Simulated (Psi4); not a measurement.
# C2H2BF (SMILES C#CBF): MP3/6-311+G(d,p)

Aim: the vertical electron affinity of C2H2BF at MP3/6-311+G**, from 2 runs. 

The calculation is run with Psi4 1.11.

1 further run of the same task is left out (set aside as unsound or not needed).

### Step 1. The molecule

The species is C2H2BF (6 atoms), meant as a singlet with charge 0. As SMILES, `C#CBF`. The shape is that of a PBE0-D4/def2-TZVP optimisation.

Bond lengths: C1–C2 1.206 Å, C2–B3 1.520 Å, B3–F4 1.320 Å, C1–H5 1.066 Å, B3–H6 1.195 Å. Angles: C1–C2–B3 177.2°, C2–B3–F4 119.6°, C2–C1–H5 179.5°, C2–B3–H6 122.2°, F4–B3–H6 118.2°.

### Step 2. A single-point energy at MP3/6-311+G(d,p)

Input file job.py:

```python
import psi4

psi4.set_memory(1600000000)
psi4.set_num_threads(1)
psi4.set_output_file('psi4.out', False)

geom = psi4.geometry("""
0 1
C     -0.03987322     1.86780530    -2.37822033
C      0.00170075     0.42027509    -0.61831839
B      0.04913288    -1.29370650     1.68525776
F      0.12264323    -3.76886978     1.37761034
H     -0.07634494     3.13411078    -3.94499226
H      0.02210980    -0.48055735     3.79154650
units au
symmetry c1
no_reorient
no_com
""")

options = {'basis': '6-311+G**', 'puream': True, 'e_convergence': 1e-09, 'd_convergence': 1e-08, 'scf_type': 'pk', 'num_frozen_docc': 4, 'mp_type': 'conv'}
psi4.set_options(options)

E, wfn = psi4.energy('mp3', return_wfn=True)
print(f'total energy {E:.8f} hartree = {E * 27.211386:.5f} eV')
for k, v in sorted(psi4.core.scalar_variables().items()):
    print(f'{k:45s} {v:18.10f}')
```

On the command line:

```sh
$ python job.py
```

psi4.out:

```text
[...]
  Running in c1 symmetry.
[...]
  Nuclear repulsion =   82.590252347752326
[...]
  Multiplicity = 1
[...]
  Nalpha       = 14
  Nbeta        = 14
[...]
    Number of basis functions: 100
[...]
   @RHF iter   1:  -200.99823672830289   -1.29189e+00   4.04785e-03 DIIS/ADIIS
[...]
   @RHF iter  12:  -201.07314058223523   -1.28750e-11   6.64238e-09 DIIS
[...]
    Orbital Energies [Eh]
    ---------------------
    Doubly Occupied:
       1A    -26.311709     2A    -11.264218     3A    -11.232920
       4A     -7.689302     5A     -1.625050     6A     -1.047705
       7A     -0.821994     8A     -0.758339     9A     -0.713106
      10A     -0.680008    11A     -0.675800    12A     -0.530770
      13A     -0.427184    14A     -0.419699
[...]
  @RHF Final Energy:  -201.07314058223523
   => Energetics <=
    Nuclear Repulsion Energy =             82.5902523477523260
    One-Electron Energy =                -438.9311786041690766
    Two-Electron Energy =                 155.2677856741815390
    Total Energy =                       -201.0731405822352258
[...]
 Multipole Moments:
 ------------------------------------------------------------------------------------
     Multipole            Electronic (a.u.)      Nuclear  (a.u.)        Total (a.u.)
 ------------------------------------------------------------------------------------
 L = 1.  Multiply by 2.5417464519 to convert [e a0] to [Debye]
 Dipole X            :         -1.0864460            1.0661835           -0.0202624
 Dipole Y            :         24.6909380          -24.0063248            0.6846133
 Dipole Z            :         -2.9257854            2.6921038           -0.2336816
 Magnitude           :                                                    0.7236802
[...]
	SCS-MP2 Total Energy (a.u.)        :  -201.61191327374820
	SOS-MP2 Total Energy (a.u.)        :  -201.60595956706877
[...]
	SOS-PI-MP2 Total Energy (a.u.)     :  -201.64694564282522
[...]
	MP2 Total Energy (a.u.)            :  -201.62382068710701
[...]
	SCS-MP3 Total Energy (a.u.)        :  -201.61393445957299
[...]
	MP3 Total Energy (a.u.)            :  -201.63190543040622
[...]
```

Run time: 8.1 s. Hardware: 1 thread of AMD EPYC 9R45 (Zen 5), shared host; peak memory 1 GiB.

### Step 3. The doublet anion

Input file input.json:

```json
{
  "schema_name": "qcschema_input",
  "schema_version": 1,
  "molecule": {
    "schema_name": "qcschema_molecule",
    "schema_version": 2,
    "symbols": ["C", "C", "B", "F", "H", "H"],
    "geometry": [-0.03987322, 1.8678053, -2.37822033, 0.00170075, 0.42027509, -0.61831839, 0.04913288, -1.2937065, 1.68525776, 0.12264323, -3.76886978, 1.37761034, -0.07634494, 3.13411078, -3.94499226, 0.0221098, -0.48055735, 3.7915465],
    "molecular_charge": -1,
    "molecular_multiplicity": 2,
    "fix_symmetry": "c1",
    "fix_com": true,
    "fix_orientation": true
  },
  "driver": "energy",
  "model": {
    "method": "mp3",
    "basis": "6-311+G**"
  },
  "keywords": {
    "reference": "uhf",
    "puream": true,
    "e_convergence": 1e-09,
    "d_convergence": 1e-08,
    "scf_type": "pk",
    "num_frozen_docc": 4,
    "maxiter": 200,
    "mp_type": "conv"
  }
}
```

On the command line:

```sh
$ psi4 --qcschema input.json -n 1 --memory 1600MB
```

stdout:

```text
[...]
  Running in c1 symmetry.
[...]
  Nuclear repulsion =   82.590252347752326
[...]
  Multiplicity = 2
[...]
  Nalpha       = 15
  Nbeta        = 14
[...]
    Number of basis functions: 100
[...]
   @UHF iter   1:  -200.87990917542797   -1.17356e+00   5.26617e-03 DIIS/ADIIS
[...]
   @UHF iter  21:  -201.04167763431914   -7.36122e-12   4.94374e-09 DIIS
[...]
   @S^2 Observed:                8.238917533E-01
[...]
    Orbital Energies [Eh]
    ---------------------
    Alpha Occupied:
       1A    -26.070231     2A    -11.022681     3A    -11.009917
       4A     -7.402718     5A     -1.392627     6A     -0.825860
       7A     -0.596740     8A     -0.535084     9A     -0.480462
      10A     -0.473381    11A     -0.440063    12A     -0.285878
      13A     -0.237790    14A     -0.200277    15A      0.003667
    Alpha Virtual:
      16A      0.172156    17A      0.192937    18A      0.201655
      19A      0.208729    20A      0.211406    21A      0.259192
      22A      0.276665    23A      0.329901    24A      0.338542
      25A      0.353523    26A      0.359511    27A      0.408075
[...]
  @UHF Final Energy:  -201.04167763431914
   => Energetics <=
    Nuclear Repulsion Energy =             82.5902523477523260
    One-Electron Energy =                -445.4805393338143631
    Two-Electron Energy =                 161.8486093517429083
    Total Energy =                       -201.0416776343191430
  UHF NO Occupations:
  HONO-2 :   13  A 1.9898304
  HONO-1 :   14  A 1.9773943
[...]
 Multipole Moments:
 ------------------------------------------------------------------------------------
     Multipole            Electronic (a.u.)      Nuclear  (a.u.)        Total (a.u.)
 ------------------------------------------------------------------------------------
 L = 1.  Multiply by 2.5417464519 to convert [e a0] to [Debye]
 Dipole X            :         -1.1038557            1.0661835           -0.0376722
 Dipole Y            :         24.8505907          -24.0063248            0.8442659
 Dipole Z            :         -3.4273513            2.6921038           -0.7352475
 Magnitude           :                                                    1.1201754
[...]
	SCS-MP2 Total Energy (a.u.)        :  -201.58285675508802
	SOS-MP2 Total Energy (a.u.)        :  -201.57477260643054
[...]
	SOS-PI-MP2 Total Energy (a.u.)     :  -201.61577991197757
[...]
	MP2 Total Energy (a.u.)            :  -201.59902505240294
[...]
	SCS-MP3 Total Energy (a.u.)        :  -201.58593480055342
[...]
	MP3 Total Energy (a.u.)            :  -201.61133723426454
[...]
```

The result, in JSON:

```text
{
 "driver": "energy",
 "model": {
  "method": "mp3",
  "basis": "6-311+G**"
 },
 "success": true,
 "return_result": -201.61133723426454,
 "properties": {
  "calcinfo_nbasis": 100,
  "calcinfo_nmo": 100,
  "calcinfo_nalpha": 15,
  "calcinfo_nbeta": 14,
  "calcinfo_natom": 6,
  "nuclear_repulsion_energy": 82.59025234775233,
  "return_energy": -201.61133723426454,
  "scf_one_electron_energy": -445.48053933381436,
  "scf_two_electron_energy": 161.8486093517429,
  "scf_dipole_moment": [-0.03767223247819973, 0.8442659397250694, -0.7352474767860775],
  "scf_total_energy": -201.04167763431914,
  "scf_iterations": 21,
  "mp2_same_spin_correlation_energy": -0.14727436261349194,
  "mp2_opposite_spin_correlation_energy": -0.4100730554703092,
  "mp2_singles_energy": 0.0,
  "mp2_doubles_energy": -0.5573474180838012,
  "mp2_correlation_energy": -0.5573474180837934,
  "mp2_total_energy": -201.59902505240294
 }
}
```

Run time: 17 s. Hardware: 1 thread of AMD EPYC 9R45 (Zen 5), shared host; peak memory 1 GiB.

### Step 4. Summary of results

Level: MP3/6-311+G**, 4 core orbitals frozen.

| quantity | value |
| --- | --- |
| singlet C2H2BF: total energy | -201.63191 Eh |
| singlet C2H2BF: HOMO energy (Hartree–Fock orbitals) | -11.42 eV |
| singlet C2H2BF: LUMO energy (Hartree–Fock orbitals) | 1.31 eV |
| singlet C2H2BF: HOMO–LUMO gap (Hartree–Fock orbitals) | 12.73 eV |
| singlet C2H2BF: correlation energy (4 core orbitals frozen) | -558.8 mEh |
| doublet anion: total energy | -201.61134 Eh |
| doublet anion: HOMO energy (Hartree–Fock orbitals) (highest over α and β) | 0.10 eV |
| doublet anion: LUMO energy (Hartree–Fock orbitals) (lowest over α and β) | 4.68 eV |
| doublet anion: correlation energy (4 core orbitals frozen) | -569.7 mEh |
| doublet anion: ⟨S²⟩ of the reference determinant | 0.824 |
| vertical electron affinity (to the doublet anion) | -0.560 eV |

**Reading.** The anion lies 0.56 eV (54.0 kJ/mol) above the neutral: the electron isn't bound at this level, and such a value depends on the basis. The HOMO (doublet anion) lies at positive energy, 0.10 eV: the electron is unbound at this level or held by a compact basis; values depend on the basis.
